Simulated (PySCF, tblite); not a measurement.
# C₂H₁₀BNSi₂: geometry, infrared bands and NMR shifts

Wanted: the infrared bands and NMR shifts of C₂H₁₀BNSi₂ (`BC(=C)N([SiH3])[SiH3]`), by calculation.

Computed with tblite 0.8.0 and PySCF 2.14.0, with density-fitted response routines of our own, on a single molecule in the gas phase. Atoms are numbered from 0 throughout.

## 1. The molecule as given

16 atoms, charge 0, multiplicity 1; geometry from: force field or distance geometry start.

Bonds of the start (Å): B0–C1 1.59, C1–C2 1.33, C1–N3 1.43, N3–Si4 1.79, N3–Si5 1.80, B0–H6 1.18, B0–H7 1.18, C2–H8 1.08, C2–H9 1.09, Si4–H10 1.47, Si4–H11 1.47, Si4–H12 1.47, Si5–H13 1.46, Si5–H14 1.47, Si5–H15 1.47.

## 2. Relaxing the molecule with GFN2-xTB

What the job is given:

```
{"job": {"kind": "relax", "xc": "GFN2-xTB", "basis": "xTB"}, "charge": 0, "multiplicity": 1}
B      1.852100    -1.244400    -0.239700
C      1.000100     0.090800    -0.146800
C      1.638900     1.260500    -0.214400
N     -0.419900     0.035500     0.039500
Si    -1.460100    -0.909700    -1.073400
Si    -1.212100     0.883500     1.416300
H      1.314500    -2.287600    -0.127000
H      3.021000    -1.199700    -0.388600
H      2.708400     1.323600    -0.350600
H      1.068000     2.189000    -0.162400
H     -1.090000    -2.331300    -1.040000
H     -2.878500    -0.779000    -0.703600
H     -1.279200    -0.394900    -2.436500
H     -2.651500     0.629400     1.416600
H     -0.637700     0.410600     2.686200
H     -0.981500     2.332700     1.312900
```

On the command line:

```
$ OMP_NUM_THREADS=1 python probes_run.py task.json out
```

This one command runs all jobs of the session in turn.

Output:

```text
step      E/eV     max force
  0    -462.51252    1.237
  1    -462.56638    0.904
  2    -462.59630    0.533
  3    -462.61984    0.396
  4    -462.64226    0.349
  5    -462.65328    0.257
  6    -462.66580    0.250
  7    -462.67705    0.253
  8    -462.68650    0.205
  9    -462.69065    0.128
 10    -462.69296    0.118
 11    -462.69507    0.119
 12    -462.69770    0.124
 13    -462.70015    0.118
 14    -462.70196    0.092
 15    -462.70329    0.111
 16    -462.70456    0.105
 17    -462.70604    0.099
 18    -462.70767    0.096
 19    -462.70928    0.096
 20    -462.71077    0.104
 21    -462.71207    0.102
 22    -462.71318    0.100
 23    -462.71422    0.093
 24    -462.71512    0.074
 25    -462.71568    0.058
 26    -462.71603    0.049
 27    -462.71642    0.064
 28    -462.71703    0.079
 29    -462.71790    0.086
 30    -462.71884    0.094
 31    -462.71968    0.072
 32    -462.72055    0.088
 33    -462.72195    0.118
 34    -462.72444    0.163
 35    -462.72737    0.163
 36    -462.72945    0.103
 37    -462.73078    0.077
 38    -462.73167    0.087
 39    -462.73264    0.082
 40    -462.73398    0.091
 41    -462.73533    0.093
 42    -462.73642    0.087
 43    -462.73715    0.081
 44    -462.73784    0.065
 45    -462.73868    0.076
 46    -462.73972    0.065
 47    -462.74049    0.069
 48    -462.74098    0.049
 49    -462.74128    0.061
 50    -462.74157    0.040
 51    -462.74186    0.038
 52    -462.74209    0.032
 53    -462.74223    0.036
 54    -462.74243    0.039
 55    -462.74269    0.046
 56    -462.74300    0.057
 57    -462.74334    0.056
 58    -462.74377    0.062
 59    -462.74437    0.075
 60    -462.74512    0.071
 61    -462.74589    0.062
 62    -462.74663    0.072
 63    -462.74751    0.091
 64    -462.74878    0.112
 65    -462.75038    0.125
 66    -462.75180    0.088
 67    -462.75166    0.102
 68    -462.75315    0.090
 69    -462.75368    0.064
 70    -462.75622    0.052
 71    -462.75703    0.071
 72    -462.75779    0.062
 73    -462.75832    0.059
 74    -462.75901    0.057
 75    -462.75970    0.053
 76    -462.76038    0.084
 77    -462.76100    0.097
 78    -462.76160    0.084
 79    -462.76210    0.048
 80    -462.76243    0.045
 81    -462.76268    0.043
 82    -462.76293    0.045
 83    -462.76327    0.039
 84    -462.76349    0.034
 85    -462.76365    0.026
 86    -462.76381    0.037
 87    -462.76402    0.039
 88    -462.76427    0.031
 89    -462.76452    0.034
 90    -462.76483    0.039
 91    -462.76512    0.041
 92    -462.76536    0.028
 93    -462.76551    0.021
 94    -462.76560    0.021
 95    -462.76567    0.018
 96    -462.76574    0.015
 97    -462.76578    0.016
 98    -462.76582    0.017
 99    -462.76588    0.016
100    -462.76595    0.015
101    -462.76601    0.019
102    -462.76605    0.017
103    -462.76608    0.014
104    -462.76611    0.014
105    -462.76617    0.016
106    -462.76626    0.019
107    -462.76635    0.022
108    -462.76642    0.019
109    -462.76645    0.014
110    -462.76648    0.012
111    -462.76652    0.017
112    -462.76659    0.022
113    -462.76670    0.035
114    -462.76690    0.049
115    -462.76719    0.054
116    -462.76745    0.040
117    -462.76760    0.021
118    -462.76767    0.021
119    -462.76774    0.022
120    -462.76792    0.040
121    -462.76818    0.058
122    -462.76850    0.059
123    -462.76877    0.037
124    -462.76896    0.028
125    -462.76911    0.032
126    -462.76930    0.050
127    -462.76957    0.066
128    -462.76990    0.069
129    -462.77014    0.063
130    -462.77055    0.035
131    -462.77095    0.067
132    -462.77123    0.065
133    -462.77148    0.063
134    -462.77170    0.039
135    -462.77191    0.055
136    -462.77221    0.058
137    -462.77287    0.084
138    -462.77341    0.089
139    -462.77447    0.093
140    -462.77534    0.085
141    -462.77630    0.123
142    -462.77723    0.087
143    -462.77794    0.061
144    -462.77868    0.043
145    -462.77876    0.095
146    -462.77971    0.064
147    -462.77965    0.077
148    -462.78041    0.047
149    -462.78069    0.052
150    -462.78130    0.054
151    -462.78216    0.159
152    -462.78315    0.084
153    -462.78396    0.060
154    -462.78511    0.056
155    -462.78569    0.057
156    -462.78654    0.071
157    -462.78752    0.081
158    -462.78857    0.116
159    -462.78948    0.095
160    -462.79055    0.082
161    -462.79169    0.054
162    -462.79252    0.062
163    -462.79307    0.055
164    -462.79351    0.069
165    -462.79398    0.045
166    -462.79463    0.054
167    -462.79518    0.066
168    -462.79570    0.048
169    -462.79625    0.040
170    -462.79686    0.054
171    -462.79754    0.093
172    -462.79845    0.123
173    -462.79965    0.119
174    -462.80126    0.080
175    -462.80256    0.069
176    -462.80316    0.071
177    -462.80373    0.045
178    -462.80413    0.040
179    -462.80447    0.045
180    -462.80474    0.041
181    -462.80502    0.032
182    -462.80518    0.031
183    -462.80529    0.027
184    -462.80536    0.021
185    -462.80547    0.024
186    -462.80555    0.022
187    -462.80569    0.027
188    -462.80582    0.030
189    -462.80594    0.024
190    -462.80602    0.025
191    -462.80607    0.021
192    -462.80610    0.013
193    -462.80612    0.008
```

Step by step: (not every step is listed)

```csv
step,energy from step 0 (eV),largest force (eV/Å)
0,0.0000,1.2372
1,-0.0539,0.9037
2,-0.0838,0.5329
3,-0.1073,0.3960
4,-0.1297,0.3489
5,-0.1408,0.2566
6,-0.1533,0.2498
7,-0.1645,0.2529
8,-0.1740,0.2050
26,-0.2035,0.0487
44,-0.2253,0.0653
62,-0.2341,0.0723
80,-0.2499,0.0453
98,-0.2533,0.0172
116,-0.2549,0.0399
134,-0.2592,0.0391
152,-0.2706,0.0838
170,-0.2843,0.0544
188,-0.2933,0.0297
189,-0.2934,0.0241
190,-0.2935,0.0249
191,-0.2935,0.0208
192,-0.2936,0.0134
193,-0.2936,0.0082
```

Distances of close pairs at the start and the end, largest changes first:

```
  bond  before (Å)  after (Å)  change (Å)
N3–Si5       1.801      1.745      -0.055
N3–Si4       1.793      1.743      -0.050
 B0–C1       1.587      1.546      -0.040
 C1–N3       1.433      1.405      -0.029
 C2–H9       1.091      1.078      -0.013
 C1–C2       1.334      1.345      +0.011
 B0–H7       1.179      1.169      -0.011
 B0–H6       1.179      1.169      -0.010
```

The final coordinates are the input of the step that follows.

## 3. Vibrational analysis with GFN2-xTB

What the job is given:

```
{"job": {"kind": "ir", "xc": "GFN2-xTB", "basis": "xTB"}, "charge": 0, "multiplicity": 1}
B      1.719854    -1.148698    -0.641457
C      0.940923     0.094942    -0.153413
C      1.622907     1.209672     0.165356
N     -0.444986     0.014609     0.061115
Si    -1.397130    -0.998096    -0.990788
Si    -1.190153     0.946673     1.334558
H      1.292816    -2.222008    -0.459908
H      2.770486    -1.015075    -1.135531
H      2.684684     1.262977     0.004114
H      1.156113     2.078075     0.602404
H     -1.688967    -2.282110    -0.344971
H     -2.642881    -0.279245    -1.260730
H     -0.639788    -1.179808    -2.229864
H     -2.449055     0.275627     1.647495
H     -0.278160     0.925230     2.478407
H     -1.464264     2.326177     0.911803
```

Output:

```text
mode    cm-1     km/mol
  1      54.3      0.72
  2     104.6      1.77
  3     148.4      2.05
  4     160.1      1.24
  5     184.6      2.65
  6     233.1      0.38
  7     263.0      1.02
  8     330.8      4.62
  9     407.0      2.51
 10     448.2      6.81
 11     541.1      5.05
 12     560.2      8.80
 13     564.9      1.36
 14     582.6    135.76
 15     601.7     57.87
 16     674.5     17.02
 17     772.4    105.42
 18     776.7    224.30
 19     786.5    307.90
 20     791.1    219.35
 21     798.7    309.35
 22     817.3    105.47
 23     823.1    309.77
 24     840.5    117.90
 25     859.5    131.65
 26     898.1     60.25
 27     982.4    213.76
 28    1048.1    181.15
 29    1179.5     99.97
 30    1294.6    164.28
 31    1391.0     24.56
 32    1594.4     96.92
 33    2202.4    230.02
 34    2221.4    419.65
 35    2245.3    278.76
 36    2255.7     39.65
 37    2259.3    456.15
 38    2280.1    402.50
 39    2639.4    100.83
 40    2671.6    144.46
 41    3085.4     36.74
 42    3134.2     32.51
```

The strongest bands and the atoms that carry them (share of the mass-weighted mode):

| cm⁻¹ | km/mol | atoms |
| --- | --- | --- |
| 786 | 307.9 | H11 41 %, H12 21 %, H15 13 % |
| 799 | 309.4 | H15 24 %, H13 24 %, H11 17 %, H10 14 % |
| 823 | 309.8 | H15 18 %, H13 17 %, H11 16 %, H10 16 % |
| 2202 | 230.0 | H15 92 % |
| 2221 | 419.6 | H10 91 % |
| 2245 | 278.8 | H12 47 %, H11 34 % |
| 2259 | 456.1 | H14 63 %, H11 31 % |
| 2280 | 402.5 | H13 91 % |

## 4. Nuclear shieldings: PBE0/pcSseg-1

Same as in step 3 but for these lines:

```diff
@@ -1,2 +1,2 @@
-{"job": {"kind": "ir", "xc": "GFN2-xTB", "basis": "xTB"}, "charge": 0, "multiplicity": 1}
+{"job": {"kind": "nmr", "xc": "PBE0", "basis": "pcSseg-1"}, "charge": 0, "multiplicity": 1}
 B      1.719854    -1.148698    -0.641457
```

Method: GIAO PBE0/pcSseg-1 NMR shielding, non-relativistic, gas phase.

Output:

```text
coarse grid: 13768 points
cycle   1  E = -740.2308293864  dE =  3.885e-01  |g| = 3.735e-01  |ddm| = 3.536e+00
cycle   2  E = -740.2120178044  dE =  1.881e-02  |g| = 4.793e-01  |ddm| = 7.952e-01
cycle   3  E = -740.2628809438  dE = -5.086e-02  |g| = 8.396e-02  |ddm| = 5.118e-01
cycle   4  E = -740.2641938844  dE = -1.313e-03  |g| = 3.322e-02  |ddm| = 9.635e-02
cycle   5  E = -740.2644329977  dE = -2.391e-04  |g| = 1.420e-02  |ddm| = 4.012e-02
cycle   6  E = -740.2644918981  dE = -5.890e-05  |g| = 2.245e-03  |ddm| = 1.454e-02
cycle   7  E = -740.2644931252  dE = -1.227e-06  |g| = 6.828e-04  |ddm| = 2.878e-03
final grid: 122192 points
cycle   8  E = -740.2952274334  dE = -2.362e-05  |g| = 6.122e-03  |ddm| = 2.334e-02
cycle   9  E = -740.2952208991  dE =  6.534e-06  |g| = 8.021e-03  |ddm| = 1.435e-02
cycle  10  E = -740.2952371146  dE = -1.622e-05  |g| = 1.074e-03  |ddm| = 8.426e-03
cycle  11  E = -740.2952373482  dE = -2.336e-07  |g| = 3.470e-04  |ddm| = 1.069e-03
cycle  12  E = -740.2952373774  dE = -2.924e-08  |g| = 7.916e-05  |ddm| = 3.579e-04
cycle  13  E = -740.2952373791  dE = -1.708e-09  |g| = 3.609e-05  |ddm| = 1.099e-04
cycle  14  E = -740.2952373794  dE = -3.090e-10  |g| = 6.608e-06  |ddm| = 3.077e-05
converged SCF energy = -740.2952373794

GIAO shielding tensors (ppm)
atom      isotropic    diamagn.    paramagn.     s11        s22        s33       span
  0 B       26.674     194.116    -167.442    -24.887    -16.178    121.088    145.975
  1 C       12.187     251.036    -238.849    -98.259     -8.404    143.223    241.482
  2 C       57.009     257.063    -200.054    -39.739     58.372    152.394    192.133
  3 N      216.518     331.889    -115.370    152.821    237.469    259.265    106.444
  4 Si     393.752     881.016    -487.264    351.262    373.953    456.042    104.779
  5 Si     402.653     881.758    -479.105    350.392    391.409    466.159    115.767
  6 H       24.512      30.817      -6.306     17.691     26.531     29.313     11.622
  7 H       24.923      30.240      -5.318     19.458     27.115     28.195      8.738
  8 H       26.055      30.734      -4.678     23.809     25.435     28.923      5.114
  9 H       25.909      32.903      -6.994     22.124     25.150     30.453      8.329
 10 H       26.605      29.982      -3.377     23.275     24.453     32.088      8.813
 11 H       26.818      29.962      -3.144     23.082     25.835     31.537      8.454
 12 H       27.408      30.229      -2.820     24.524     25.858     31.843      7.318
 13 H       26.960      30.150      -3.190     23.224     26.207     31.449      8.225
 14 H       27.161      30.514      -3.353     24.432     25.248     31.803      7.372
 15 H       26.751      30.394      -3.643     23.625     24.524     32.104      8.479
```

Wall time 46 s (1 thread of Arm Neoverse N1, shared host); peak memory 0.76 GiB.

Shifts follow as δ = σ(reference) − σ, with reference shieldings (ppm) from runs at the same level and on the same kind of geometry: 1H TMS 31.72, 13C TMS 186.9, 29Si TMS 349.2, 15N NH3 267.7, 11B BF3·OEt2 100.1. The references are single molecules in the gas phase, so shifts against H2O, NH3, PH3, H3PO4 or CFCl3 are not on the usual liquid scales and can be off by tens of ppm. Atoms listed in one row are averaged.

```
                       atoms                                                  environment  σ (ppm)  δ (ppm)  δ scaled to CDCl3
                          C1                               alkene carbon bearing nitrogen     12.2    174.7              168.6
                          C2                β carbon of an enol-ether or enamine type C=C     57.0    129.9              124.9
                      H6, H7                              hydrogen on a boron bonded to C    24.72     7.00                  –
                          H9  hydrogen on a β carbon of an enol-ether or enamine type C=C    25.91     5.81               5.58
                          H8  hydrogen on a β carbon of an enol-ether or enamine type C=C    26.06     5.66               5.44
H10, H11, H12, H13, H14, H15                            hydrogen on a silicon bonded to N    26.95     4.77                  –
                          B0                                       boron bonded to C, 2 H     26.7     73.4                  –
                          N3                                             enamine nitrogen    216.5     51.2                  –
                    Si4, Si5                                     silicon bonded to N, 3 H    398.2    -49.0                  –
```

The scaled column applies a straight-line fit of computed shieldings to shifts measured in CDCl3 (root-mean-square error 0.16 ppm for H, 1.9 ppm for C).

The run also stored atomic charges by several schemes (e):

| atoms | Mulliken | IAO | Hirshfeld | ESP fit |
| --- | --- | --- | --- | --- |
| B0 | 0.18 | 0.00 | 0.13 | 0.25 |
| C1 | -0.05 | -0.01 | -0.02 | 0.12 |
| C2 | -0.17 | -0.31 | -0.09 | -0.52 |
| N3 | -0.93 | -0.73 | -0.24 | -0.37 |
| Si4, Si5 | 0.61 | 0.74 | 0.35 | 0.43 |

Mayer bond orders: B0–C1 1.03, C1–C2 1.82, C1–N3 0.93, N3–Si4 0.88, N3–Si5 0.90.

## 5. What came out

| quantity | value |
| --- | --- |
| strongest single infrared mode (GFN2-xTB) | 2259 cm⁻¹, 456 km/mol |
| zero-point energy (GFN2-xTB) | 66.5 kcal/mol |
| 13C shifts against TMS (PBE0/pcSseg-1) | 174.7, 129.9 ppm |
| 1H shifts against TMS (PBE0/pcSseg-1, means over atoms taken as alike) | 7.00, 5.81, 5.66, 4.77 ppm |
| 11B shifts against BF3·OEt2 (PBE0/pcSseg-1) | 73.4 ppm |
| 15N shifts against NH3 (PBE0/pcSseg-1) | 51.2 ppm |
| 29Si shifts against TMS (PBE0/pcSseg-1, means over atoms taken as alike) | -49.0 ppm |

The optimisation took 193 steps and gained 0.294 eV; among the close pairs (by a distance rule), N3–Si5 changed most, from 1.801 to 1.745 Å. No mode is imaginary among the 42: a minimum at this level. Unscaled tight-binding wavenumbers are off by several per cent, some by more. Its intensities can rank the bands wrongly. C1 (alkene carbon bearing nitrogen) lies farthest downfield among carbon, at 174.7 ppm; an sp2 carbon further deshielded by the attached heteroatom. At PBE0/pcSseg-1: The widest tensor belongs to C1: span 241 ppm, with a paramagnetic part of -239 ppm.
